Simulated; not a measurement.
# AlCo4: one candidate of a structure search

The task: take a trial cell of AlCo4 to zero force and stress.

Computed with an electronic-structure code (DFT PBE, scalar-relativistic, plane waves, PAW, unless a step's input says otherwise).

2 further runs of the same task are left out: 1 that didn't finish, 1 set aside as unsound or not needed.

## (1) The starting structure

It takes space group Pmmm (No. 47, orthorhombic). Conventional cell: a = 2.845 Å, b = 4.037 Å, c = 4.923 Å, α = 90.00°, β = 90.00°, γ = 90.00°. Al (site symmetry mmm) is surrounded by 4 Co at 1.58 Å. Co (site symmetry m) has 1 Al at 1.58 Å as nearest neighbours.

As a file:

```cif
data_structure
_symmetry_space_group_name_H-M 'P 1'
_symmetry_Int_Tables_number 1
_cell_length_a 2.8450
_cell_length_b 4.0373
_cell_length_c 4.9234
_cell_angle_alpha 90.000
_cell_angle_beta 90.000
_cell_angle_gamma 90.000
_cell_volume 56.55
loop_
_atom_site_label
_atom_site_type_symbol
_atom_site_fract_x
_atom_site_fract_y
_atom_site_fract_z
_atom_site_occupancy
Al1 Al 0.00000 0.50000 0.00000 1
Co1 Co 0.00000 0.25573 0.74969 1
Co2 Co 0.00000 0.74427 0.25031 1
Co3 Co 0.00000 0.25573 0.25031 1
Co4 Co 0.00000 0.74427 0.74969 1
```

Recipe of the guess: random cell by space group and Wyckoff sites (Pmmm, No. 47). The dimensions are guesses.

## (2) Probe: one point on a coarse mesh

input.yaml

```yaml
crystal:
  lattice:
    - [2.84499665, 0.0, 0.0]
    - [0.0, 4.03731542, 0.0]
    - [0.0, 0.0, 4.92344571]
  atoms:
    - { symbol: Al, position: [0.0, 0.5, 0.0] }
    - { symbol: Co, position: [0.0, 0.25573417, 0.74969431], spin: 3.0 }
    - { symbol: Co, position: [0.0, 0.74426583, 0.25030569], spin: 3.0 }
    - { symbol: Co, position: [0.0, 0.25573417, 0.25030569], spin: 3.0 }
    - { symbol: Co, position: [0.0, 0.74426583, 0.74969431], spin: 3.0 }
basis:
  ecutwfc: 420
kpoints:
  mp_grid: { grid: [6, 4, 4] }
hamiltonian:
  xc: pbe
scf:
  occupations: { method: gaussian, width: 0.1 }
  lower_state_search: "off"
output:
  forces: true
  stress: true
  eigenvalues: true
  populations: true
magnetization:
  spin_polarized: true
```

Launch:

```
$ dft run input.yaml --threads 4 --pin off --max-ram 8192MiB --backend cpu --events-out ev --progress --plain --runs-dir out
```

Log, cut to the lines that bear on the results:

```text
Warning: RAYON_NUM_THREADS=4 ignored (pool sized by the plan → 4); use --threads N
[...]
Pseudopotentials: kind: paw
Pseudopotential: Al, paw, valence charge 3, recommended cutoff 420 eV (normal), Al.paw
Pseudopotential: Co, paw, valence charge 17, recommended cutoff 420 eV (normal), Co.paw
Functional definition: PBE
[...]
Crystal: 5 atoms, lattice volume = 56.551 Å³
Basis set: ecut = 420 eV, 1121 PW (Γ), exchange–correlation on 40×54×72 points (8 copies of the dense FFT grid, shifted against one another)
Bands: 50, of which v1, the nominal top of the filled ones, is band 36 counted from 1 (35 counted from 0)
Symmetry: 8 space group operations
Space group: Pmmm (ITA 47), of the structure as read, at distance tolerance 3.8e-5 Å
Magnetic group: BNS 47.249 (UNI 347), of the structure as read, at distance tolerance 3.8e-5 Å
k-points: 36 of 96
[...]
Starting moments: Σ|m| = 12 μB on 4 of 5 sites
[...]
SCF iter   1: F=—  HF=-21017.739013 eV  |F-HF|=—  |Δ(HF+E_count)|=         —  Δρ=2.47e-1 (↑1.12e-1 ↓2.47e-1)  dr2=1.91e1  dr2_m=1.50e1  M=5.462 μB ∫|m|=5.835 μB  β_m=0.30  ethr=3.10e-3  ⟨swp⟩=8.7  Hψ=16989  notcnv=0  defer=31
[...]
spin=Collinear: Kerker preconditioning applied to the charge; magnetization (m = ρ↑ − ρ↓) channel mixes plain (no charge-response kernel on spin).
[...]
SCF converged after 13 iterations
Magnetization: 4.3623 μB (37.6812 up, 33.3188 down)
Absolute magnetization: 4.6244 μB (∫|ρ↑−ρ↓|, with the PAW one-centre terms)
Spin contamination: 0.0490 ħ² per cell (⟨S²⟩ above its minimum at these occupations)
Per-site moments (μB) at R_I (Å): [(-0.004958065396373116, 0.6510805938141595), (0.9477389200452614, 0.6510805938141597), (0.947738920045261, 0.6510805938141595), (0.9477389200452616, 0.6510805938141596), (0.9477389200452616, 0.6510805938141596)]
Free energy (F): -21014.765817 eV
[...]
E sigma→0 (E₀):  -21014.752040 eV
Entropy (-TS):   -0.027554 eV (-5.511 meV/atom)
Fermi energy:    15.958634 eV
[...]
--- Forces (eV/Å), atoms counted from 1 ---
  atom   1  Al    -0.00000000    -0.00000000     0.00000000
  atom   2  Co     0.00000000   -14.77626536   -16.82106927
  atom   3  Co    -0.00000000    14.77626536    16.82106927
  atom   4  Co    -0.00000000   -14.77626536    16.82106927
  atom   5  Co     0.00000000    14.77626536   -16.82106927
[...]
--- Stress (GPa, compression-positive) ---
      -23.474795      -0.000000      -0.000000
       -0.000000     222.897137       0.000000
       -0.000000       0.000000     237.003601
  P = ⅓ Tr σ = 145.4753 GPa (1454.753 kbar)
--- Band table (eV; the first three rows and the last of 72) ---
[...]
--- Löwdin populations: 5 sites ---
  site symbol       q [e]    m [muB]
     0     Al      2.9603    -0.0459
     1     Co     16.8171     1.1200
     2     Co     16.8171     1.1200
     3     Co     16.8171     1.1200
     4     Co     16.8171     1.1200
  spilling = 0.010862 (of n_electrons = 71.000000)
```

Wall time 8.3 s (4 threads of Intel Xeon at 2.80GHz (Skylake/Cascade Lake), shared host); peak memory 0.53 GiB.

Per atom:

```csv
atom,moment in the atom's sphere (μB),Löwdin electrons
Al1,0.00,2.96
Co2,0.95,16.82
Co3,0.95,16.82
Co4,0.95,16.82
Co5,0.95,16.82
```

The Löwdin counts miss 0.77 of the 71 electrons, which the atomic orbitals do not span, so they are no charges.

From the probe: pressure 145.5 GPa, largest force 22.39 eV/Å, gap on this mesh none (metal). A guess like this is first relaxed loosely on the coarse mesh.

## (3) Coarse relaxation

input.yaml, as its differences from that of step 2:

```diff
@@ -27 +27,6 @@
   spin_polarized: true
+relax:
+  adjacent_minimum: "off"
+  f_tol: 0.04
+  max_steps: 70
+  cell: { stress_tol: 0.4 }
```

Launch:

```
$ dft run input.yaml --threads 4 --pin off --max-ram 8192MiB --backend cpu --events-out ev --progress --plain --runs-dir out
```

Log:

```text
Warning: RAYON_NUM_THREADS=4 ignored (pool sized by the plan → 4); use --threads N
Engine: dft, x86_64-unknown-linux-gnu
[... 4 set-up lines as earlier in the session ...]
  parameter kappa = 0.804
  parameter beta = 0.06672455060314922
  exchange = pbe_x(kappa = kappa, mu = beta*pi^2/3)
  correlation = pbe_c(beta = beta)
Crystal: 5 atoms, lattice volume = 56.551 Å³
Basis set: ecut = 420 eV, 1121 PW (Γ), exchange–correlation on 40×54×72 points (8 copies of the dense FFT grid, shifted against one another)
Bands: 50, of which v1, the nominal top of the filled ones, is band 36 counted from 1 (35 counted from 0)
[... 2 set-up lines as earlier in the session ...]
Magnetic group: BNS 47.249 (UNI 347), of the structure as read, at distance tolerance 3.8e-5 Å
k-points: 36 of 96
Non-local potential: Al, projectors of the file, l = 0: 2, l = 1: 2, l = 2: 1
Non-local potential: Co, projectors of the file, l = 0: 3, l = 1: 2, l = 2: 3, l = 3: 1
PAW form: soft (Blöchl's): semilocal exchange-correlation on the pseudo side does not see the compensation charge
PAW one-centre angular grid: Al, 110 points (default); XC on 64 Gauss nodes
PAW one-centre angular grid: Co, 590 points (default); XC on 64 Gauss nodes
Initial density: superposition of atomic densities (chi_scale 0.1, normalization cell)
Starting moments: Σ|m| = 12 μB on 4 of 5 sites
Initial wavefunctions: pseudopotential atomic-orbital guess
Functional: x = pbe(κ = 0.804, μ = 0.2195149727645171), c = pbe(β = 0.06672455060314922)
SCF iter   1: F=—  HF=-21017.739013 eV  |F-HF|=—  |Δ(HF+E_count)|=         —  Δρ=2.47e-1 (↑1.12e-1 ↓2.47e-1)  dr2=1.91e1  dr2_m=1.50e1  M=5.462 μB ∫|m|=5.835 μB  β_m=0.30  ethr=3.10e-3  ⟨swp⟩=8.7  Hψ=16989  notcnv=0  defer=31
preconditioner: auto → Kerker (q_TF=auto, 2.834 Å⁻¹)  [metal: Δε(μ)=0.005 eV  Ē_g=11.202 eV  σ=0.100 eV  W_gap=0.03  n_scr=20 (ndim 8)  ℏωp=30.8 eV  f_vac=0.000  D(μ)=4.49/eV (n_scr^D=50)]
spin=Collinear: Kerker preconditioning applied to the charge; magnetization (m = ρ↑ − ρ↓) channel mixes plain (no charge-response kernel on spin).
SCF iter   2: F=—  HF=-21015.246091 eV  |F-HF|=—  |Δ(HF+E_count)|=    2.49e0  Δρ=1.86e-1 (↑1.44e-1 ↓1.86e-1)  dr2=8.18e0  dr2_m=1.32e1  M=5.688 μB ∫|m|=6.159 μB  β_m=0.30  ethr=3.10e-3  ⟨swp⟩=2.7  Hψ=6426  notcnv=0  defer=392
Mixer restart at iter 2: flushing history
spin-set hold released at iteration 2 (the charge has settled, or the pull on large starting moments outlasts its swing): the magnetisation degrees of freedom join the quasi-Newton model from the next iteration; the mixer history was flushed
SCF iter   3: F=—  HF=-21015.098146 eV  |F-HF|=—  |Δ(HF+E_count)|=   1.48e-1  Δρ=1.38e-1 (↑1.07e-1 ↓1.38e-1)  dr2=4.93e0  dr2_m=7.26e0  M=5.521 μB ∫|m|=5.967 μB  β_m=0.65  ethr=3.10e-3  ⟨swp⟩=2.1  Hψ=4043  notcnv=0  defer=392
SCF iter   4: F=—  HF=-21014.723914 eV  |F-HF|=—  |Δ(HF+E_count)|=   3.74e-1  Δρ=2.42e-2 (↑2.42e-2 ↓1.64e-2)  dr2=1.25e-1  dr2_m=1.75e-1  M=4.614 μB ∫|m|=4.957 μB  β_m=0.82  ethr=3.10e-3  ⟨swp⟩=2.9  Hψ=6449  notcnv=0  defer=399
SCF iter   5: F=—  HF=-21014.771689 eV  |F-HF|=—  |Δ(HF+E_count)|=   4.78e-2  Δρ=5.39e-3 (↑3.39e-3 ↓5.39e-3)  dr2=1.87e-2  dr2_m=5.88e-3  M=4.408 μB ∫|m|=4.699 μB  β_m=0.91  ethr=1.76e-4  ⟨swp⟩=2.3  Hψ=6375  notcnv=0  defer=399
SCF iter   6: F=—  HF=-21014.794157 eV  |F-HF|=—  |Δ(HF+E_count)|=   2.25e-2  Δρ=1.10e-2 (↑1.10e-2 ↓1.04e-2)  dr2=1.38e-1  dr2_m=3.99e-4  M=4.421 μB ∫|m|=4.690 μB  β_m=0.70  ethr=2.64e-5  ⟨swp⟩=2.1  Hψ=6424  notcnv=0  defer=399  recentre
SCF iter   7: F=—  HF=-21014.765377 eV  |F-HF|=—  |Δ(HF+E_count)|=   2.88e-2  Δρ=2.02e-3 (↑1.32e-3 ↓2.02e-3)  dr2=2.63e-3  dr2_m=9.83e-4  M=4.392 μB ∫|m|=4.660 μB  β_m=0.72  ethr=2.64e-5  ⟨swp⟩=2.0  Hψ=7061  notcnv=0  defer=401
SCF iter   8: F=—  HF=-21014.765452 eV  |F-HF|=—  |Δ(HF+E_count)|=   7.53e-5  Δρ=1.05e-3 (↑5.77e-4 ↓1.05e-3)  dr2=9.50e-4  dr2_m=4.58e-5  M=4.367 μB ∫|m|=4.630 μB  β_m=0.86  ethr=3.70e-6  ⟨swp⟩=2.1  Hψ=4511  notcnv=0  defer=401
SCF iter   9: F=—  HF=-21014.765576 eV  |F-HF|=—  |Δ(HF+E_count)|=   1.23e-4  Δρ=3.30e-4 (↑3.30e-4 ↓2.29e-4)  dr2=1.45e-4  dr2_m=3.70e-6  M=4.358 μB ∫|m|=4.619 μB  β_m=0.89  ethr=1.34e-6  ⟨swp⟩=2.2  Hψ=5706  notcnv=0  defer=401
SCF iter  10: F=—  HF=-21014.765561 eV  |F-HF|=—  |Δ(HF+E_count)|=   1.47e-5  Δρ=2.47e-4 (↑6.10e-5 ↓2.47e-4)  dr2=2.11e-5  dr2_m=8.26e-6  M=4.360 μB ∫|m|=4.620 μB  β_m=0.94  ethr=2.04e-7  ⟨swp⟩=2.0  Hψ=4431  notcnv=0  defer=401
SCF iter  11: F=—  HF=-21014.765817 eV  |F-HF|=—  |Δ(HF+E_count)|=   2.56e-4  Δρ=5.44e-5 (↑2.01e-5 ↓5.44e-5)  dr2=1.88e-6  dr2_m=3.41e-7  M=4.362 μB ∫|m|=4.623 μB  β_m=0.97  ethr=2.97e-8  ⟨swp⟩=2.4  Hψ=4952  notcnv=0  defer=401
SCF iter  12: F=—  HF=-21014.765817 eV  |F-HF|=—  |Δ(HF+E_count)|=   1.08e-7  Δρ=1.33e-5 (↑1.27e-5 ↓1.33e-5)  dr2=2.28e-7  dr2_m=5.21e-9  M=4.362 μB ∫|m|=4.623 μB  β_m=0.99  ethr=2.65e-9  ⟨swp⟩=2.1  Hψ=4609  notcnv=0  defer=401
SCF iter  13: F=-21014.765817 eV  HF=-21014.765817 eV  |F-HF|=8.83e-9  |Δ(HF+E_count)|=   3.52e-8  Δρ=3.16e-6 (↑3.16e-6 ↓2.81e-6)  dr2=1.44e-8  dr2_m=1.47e-9  M=4.362 μB ∫|m|=4.623 μB  ethr=1.41e-10  ⟨swp⟩=11.1  Hψ=16513  notcnv=0
SCF 1 converged in 13 iterations: F = -21014.765817 eV  dr2 = 1.44e-8
relax step   1: F+E_penalty+E_count = -21014.76581725 eV  Δ(F+E_penalty+E_count) = +0.000e0 eV  max|allowed force component| = 1.682e1 eV/Å  Δτ_max = 0.0000 Å  P = +145.475 GPa  Ω = 56.551 Å³  (13 SCF iters, dr2 threshold 1.00e-7 eV, accepted)
[... from here on, the SCF cycles and remarks between the steps are left out ...]
relax step   2: F+E_penalty+E_count = -21026.44108572 eV  Δ(F+E_penalty+E_count) = -1.168e1 eV  max|allowed force component| = 9.167e0 eV/Å  Δτ_max = 0.0946 Å  P = +76.652 GPa  Ω = 60.639 Å³  energy of the carried Pulay correction = -5.088e-3 eV  (10 SCF iters, dr2 threshold 5.00e-7 eV, accepted)
relax step   3: F+E_penalty+E_count = -21033.52822145 eV  Δ(F+E_penalty+E_count) = -7.087e0 eV  max|allowed force component| = 4.279e0 eV/Å  Δτ_max = 0.1071 Å  P = +36.181 GPa  Ω = 63.182 Å³  energy of the carried Pulay correction = -8.078e-3 eV  (10 SCF iters, dr2 threshold 5.00e-7 eV, accepted)
relax step   4: F+E_penalty+E_count = -21036.36708180 eV  Δ(F+E_penalty+E_count) = -2.839e0 eV  max|allowed force component| = 1.475e0 eV/Å  Δτ_max = 0.0871 Å  P = +17.186 GPa  Ω = 64.311 Å³  energy of the carried Pulay correction = -9.364e-3 eV  (12 SCF iters, dr2 threshold 5.00e-7 eV, accepted)
relax step   5: F+E_penalty+E_count = -21037.13700529 eV  Δ(F+E_penalty+E_count) = -7.699e-1 eV  max|allowed force component| = 1.151e-1 eV/Å  Δτ_max = 0.0519 Å  P = +6.267 GPa  Ω = 65.135 Å³  energy of the carried Pulay correction = -1.029e-2 eV  (11 SCF iters, dr2 threshold 5.00e-7 eV, accepted)
relax step   6: F+E_penalty+E_count = -21037.19414868 eV  Δ(F+E_penalty+E_count) = -5.714e-2 eV  max|allowed force component| = 2.177e-2 eV/Å  Δτ_max = 0.0123 Å  P = -0.508 GPa  Ω = 66.390 Å³  energy of the carried Pulay correction = -1.167e-2 eV  (9 SCF iters, dr2 threshold 5.00e-7 eV, accepted)
relax step   7: F+E_penalty+E_count = -21037.19527050 eV  Δ(F+E_penalty+E_count) = -1.122e-3 eV  max|allowed force component| = 5.157e-3 eV/Å  Δτ_max = 0.0016 Å  P = -0.074 GPa  Ω = 66.298 Å³  energy of the carried Pulay correction = -1.157e-2 eV  (6 SCF iters, dr2 threshold 5.00e-7 eV, accepted)
relax step   8: F+E_penalty+E_count = -21037.19542010 eV  Δ(F+E_penalty+E_count) = -1.496e-4 eV  max|allowed force component| = 5.022e-3 eV/Å  Δτ_max = 0.0005 Å  P = -0.017 GPa  Ω = 66.309 Å³  energy of the carried Pulay correction = -1.159e-2 eV  (5 SCF iters, dr2 threshold 4.17e-7 eV, accepted)
relax step   9: F+E_penalty+E_count = -21037.85538477 eV  Δ(F+E_penalty+E_count) = -6.600e-1 eV  max|allowed force component| = 2.602e-2 eV/Å  Δτ_max = 0.0000 Å  P = +14.094 GPa  Ω = 66.309 Å³  stress off target by 2.69e1 GPa  SCF on the basis re-selected at this cell (its energy is not comparable with the rows above)  (11 SCF iters)
relax step  10: F+E_penalty+E_count = -21038.22008364 eV  Δ(F+E_penalty+E_count) = -3.647e-1 eV  max|allowed force component| = 6.807e-2 eV/Å  Δτ_max = 0.0202 Å  P = +7.911 GPa  Ω = 68.876 Å³  energy of the carried Pulay correction = -2.882e-3 eV  (10 SCF iters, dr2 threshold 5.00e-7 eV, accepted)
relax step  11: F+E_penalty+E_count = -21038.40666820 eV  Δ(F+E_penalty+E_count) = -1.866e-1 eV  max|allowed force component| = 8.657e-3 eV/Å  Δτ_max = 0.0176 Å  P = +2.426 GPa  Ω = 71.466 Å³  energy of the carried Pulay correction = -7.540e-3 eV  (9 SCF iters, dr2 threshold 5.00e-7 eV, accepted)
relax step  12: F+E_penalty+E_count = -21038.43220146 eV  Δ(F+E_penalty+E_count) = -2.553e-2 eV  max|allowed force component| = 3.972e-2 eV/Å  Δτ_max = 0.0123 Å  P = +0.231 GPa  Ω = 72.693 Å³  energy of the carried Pulay correction = -9.972e-3 eV  (9 SCF iters, dr2 threshold 5.00e-7 eV, accepted)
relax step  13: F+E_penalty+E_count = -21038.46300734 eV  Δ(F+E_penalty+E_count) = -3.081e-2 eV  max|allowed force component| = 3.840e-2 eV/Å  Δτ_max = 0.0000 Å  P = +0.963 GPa  Ω = 72.693 Å³  stress off target by 2.23e0 GPa  SCF on the basis re-selected at this cell (its energy is not comparable with the rows above)  (10 SCF iters)
relax step  14: F+E_penalty+E_count = -21038.46779739 eV  Δ(F+E_penalty+E_count) = -4.790e-3 eV  max|allowed force component| = 9.576e-3 eV/Å  Δτ_max = 0.0034 Å  P = +0.214 GPa  Ω = 73.256 Å³  energy of the carried Pulay correction = -4.407e-4 eV  (9 SCF iters, dr2 threshold 5.00e-7 eV, accepted)
relax step  15: F+E_penalty+E_count = -21038.46789081 eV  Δ(F+E_penalty+E_count) = -9.341e-5 eV  max|allowed force component| = 4.822e-3 eV/Å  Δτ_max = 0.0017 Å  P = -0.100 GPa  Ω = 73.503 Å³  energy of the carried Pulay correction = -6.494e-4 eV  (6 SCF iters, dr2 threshold 5.00e-7 eV, accepted)
relax step  16: F+E_penalty+E_count = -21038.46853030 eV  Δ(F+E_penalty+E_count) = -6.395e-4 eV  max|allowed force component| = 4.952e-3 eV/Å  Δτ_max = 0.0000 Å  P = -0.109 GPa  Ω = 73.503 Å³  stress off target by 1.38e-1 GPa  SCF on the basis re-selected at this cell (its energy is not comparable with the rows above)  (8 SCF iters)
basis re-selected at this cell: Δ(F+E_penalty+E_count) = -6.395e-4 eV, ΔP = -0.009 GPa vs the last step (what re-selecting the basis moved, of the pressure what is left beyond the Pulay correction that the steps carried, after the strain that the cell walked since its last selection, with what the two solves' SCF thresholds leave and, on support functions, any second-order correction that the steps lacked; it is no measure of the basis error at this ecutwfc). This SCF's stress stands 1.38e-1 GPa from its target on what of the cell is left free (relax.cell.stress_tol is 4.00e-1 GPa) and its largest allowed force component is 4.95e-3 eV/Å (relax.f_tol is 4.00e-2 eV/Å): within both
SCF converged after 8 iterations
Magnetization: 6.7483 μB (38.8742 up, 32.1258 down)
Absolute magnetization: 7.2473 μB (∫|ρ↑−ρ↓|, with the PAW one-centre terms)
Spin contamination: 0.1347 ħ² per cell (⟨S²⟩ above its minimum at these occupations)
Per-site moments (μB) at R_I (Å): [(-0.008053608893815605, 0.991563516240119), (1.7096283954455251, 0.9353302025930654), (1.7096283954455245, 0.9353302025930654), (1.709628395445524, 0.9353302025930654), (1.7096283954455238, 0.9353302025930654)]
Free energy (F): -21038.468530 eV
Harris-Foulkes:  -21038.468530 eV  (|F-HF|=3.64e-12)
Internal energy: -21038.433190 eV  (E = F + TS)
E sigma→0 (E₀):  -21038.450860 eV
Entropy (-TS):   -0.035340 eV (-7.068 meV/atom)
Fermi energy:    12.091182 eV
--- Per-component energies (eV) ---
  E_band       = -1402.981998
  E_kinetic    = 1834.781925
  E_local      = -17319.162310  (includes V_loc(G=0)·N_el)
  E_nonlocal   = 1842.452037
  E_hartree    = 7530.169932
  E_xc         = -670.227825
  E_vxc        = -842.091686  (∫ρ·V_xc dr)
  E_paw        = -6539.937110  (= ΣΔE_a)
  E_vpaw       = -1979.302887  (= ΣTr[D̂ρ^β])
  E_aug_tail   = 0.000300  (compensation charges beyond the density's cutoff)
  E_ewald      = -7716.510139
  E_smearing   = -0.035340  (= −TS)
  E_closure    = 0.000000  (closes the sum)
  Σ components = -21038.468530   (vs F -21038.468530, Δ=0.00e0)
--- Forces (eV/Å), atoms counted from 1 ---
  atom   1  Al     0.00000000     0.00000000     0.00000000
  atom   2  Co     0.00000000     0.00420632    -0.00495225
  atom   3  Co    -0.00000000    -0.00420632     0.00495225
  atom   4  Co     0.00000000     0.00420632     0.00495225
  atom   5  Co    -0.00000000    -0.00420632    -0.00495225
  max |Σ_I F_I| component: 3.47e-18 eV/Å
--- Stress (GPa, compression-positive) ---
       -0.137701      -0.000000       0.000000
       -0.000000      -0.065934      -0.000000
        0.000000      -0.000000      -0.124103
  P = ⅓ Tr σ = -0.1092 GPa (-1.092 kbar)
--- Band table (eV; the first three rows and the last of 72) ---
  k-point 0 ↑: bands = ["-84.0468", "-84.0248", "-83.9963", "-83.9752", "-47.5511", "-47.5296", "-47.2818", "-47.2504", "-47.2334", "-47.2185", "-47.1996", "-47.1853", "-47.1645", "-47.1619", "-47.1113", "-47.0686", "3.2479", "6.3164", "6.3670", "7.6243", "7.9569", "8.2002", "8.2548", "8.4953", "8.5838", "8.7546", "8.7998", "9.6820", "9.8118", "9.8702", "10.1686", "10.3780", "10.4160", "10.7926", "10.8759", "10.9542", "10.9698", "11.0318", "11.2043", "11.5169", "12.7625", "14.5658", "16.1631", "16.2698", "16.8320", "19.2088", "19.5484", "25.2347", "25.3637", "25.8772"]
[... 3 lines left out ...]
--- Relaxed structure (13 steps of the walk, 13 accepted, 3 SCFs on fresh bases) ---
  F+E_penalty+E_count = -21038.46853030 eV   max|allowed force component| = 4.952e-3 eV/Å   (the final SCF, on the basis selected at the relaxed cell)
  cell:  # Å, volume = 73.5027 Å³
    - [2.4037903424002884, 1.2499466607517675e-32, -3.0863128487599214e-17]
    - [1.6522459681734842e-32, 4.598766922500153, 7.090116088558918e-34]
    - [-5.341058575568065e-17, 8.646290420285614e-34, 6.649140562427664]
  atoms:
    - { symbol: Al, position: [1.3157354750024413e-33, 0.5, -4.60243226789781e-19] }
    - { symbol: Co, position: [7.212495745787653e-18, 0.24652990638723704, 0.674615402951109] }
    - { symbol: Co, position: [-7.212495745787653e-18, 0.7534700936127627, 0.325384597048891] }
    - { symbol: Co, position: [-7.212495745787647e-18, 0.24652990638723704, 0.325384597048891] }
    - { symbol: Co, position: [7.212495745787647e-18, 0.7534700936127627, 0.674615402951109] }
--- Löwdin populations: 5 sites ---
  site symbol       q [e]    m [muB]
     0     Al      3.4384    -0.0221
     1     Co     16.6944     1.7313
     2     Co     16.6944     1.7313
     3     Co     16.6944     1.7313
     4     Co     16.6944     1.7313
  spilling = 0.011041 (of n_electrons = 71.000000)
```

Wall time 50 s (4 threads of Intel Xeon at 2.80GHz (Skylake/Cascade Lake), shared host); peak memory 0.61 GiB.

Step by step:

```csv
step,E - E(step 1) (eV/cell),largest force component (eV/Å),pressure (GPa),volume (Å³)
1,0.0000,16.8211,145.48,56.55
2,-11.6753,9.1673,76.65,60.64
3,-18.7624,4.2791,36.18,63.18
4,-21.6013,1.4750,17.19,64.31
5,-22.3712,0.1151,6.27,65.14
6,-22.4283,0.0218,-0.51,66.39
7,-22.4295,0.0052,-0.07,66.30
8,-22.4296,0.0050,-0.02,66.31
9,-23.0896,0.0260,14.09,66.31
10,-23.4543,0.0681,7.91,68.88
11,-23.6409,0.0087,2.43,71.47
12,-23.6664,0.0397,0.23,72.69
13,-23.6972,0.0384,0.96,72.69
14,-23.7020,0.0096,0.21,73.26
15,-23.7021,0.0048,-0.10,73.50
16,-23.7027,0.0050,-0.11,73.50
```

Step 1 is the start. Steps 9, 13, 16 each repeat the geometry before them on a plane-wave basis chosen anew, so the energy can jump there without any move.

|  | before | after | change |
| --- | --- | --- | --- |
| a (Å) | 2.845 | 2.404 | -15.5 % |
| b (Å) | 4.037 | 4.599 | +13.9 % |
| c (Å) | 4.923 | 6.649 | +35.1 % |
| volume (Å³/atom) | 11.31 | 14.70 | +30.0 % |
| shortest distance (Å) | 1.578 | 2.267 | +43.7 % |
| space group (0.01 Å) | Pmmm | Pmmm | same |

The run keeps the 8 symmetry operations of the start, so it could not have lowered the symmetry.

Site by site:

```csv
atom,moment in the atom's sphere (μB),Löwdin electrons
Al1,-0.01,3.44
Co2,1.71,16.69
Co3,1.71,16.69
Co4,1.71,16.69
Co5,1.71,16.69
```

The Löwdin counts miss 0.78 of the 71 electrons, which the atomic orbitals do not span, so they are no charges.

(Continued in part 2 of 2.)
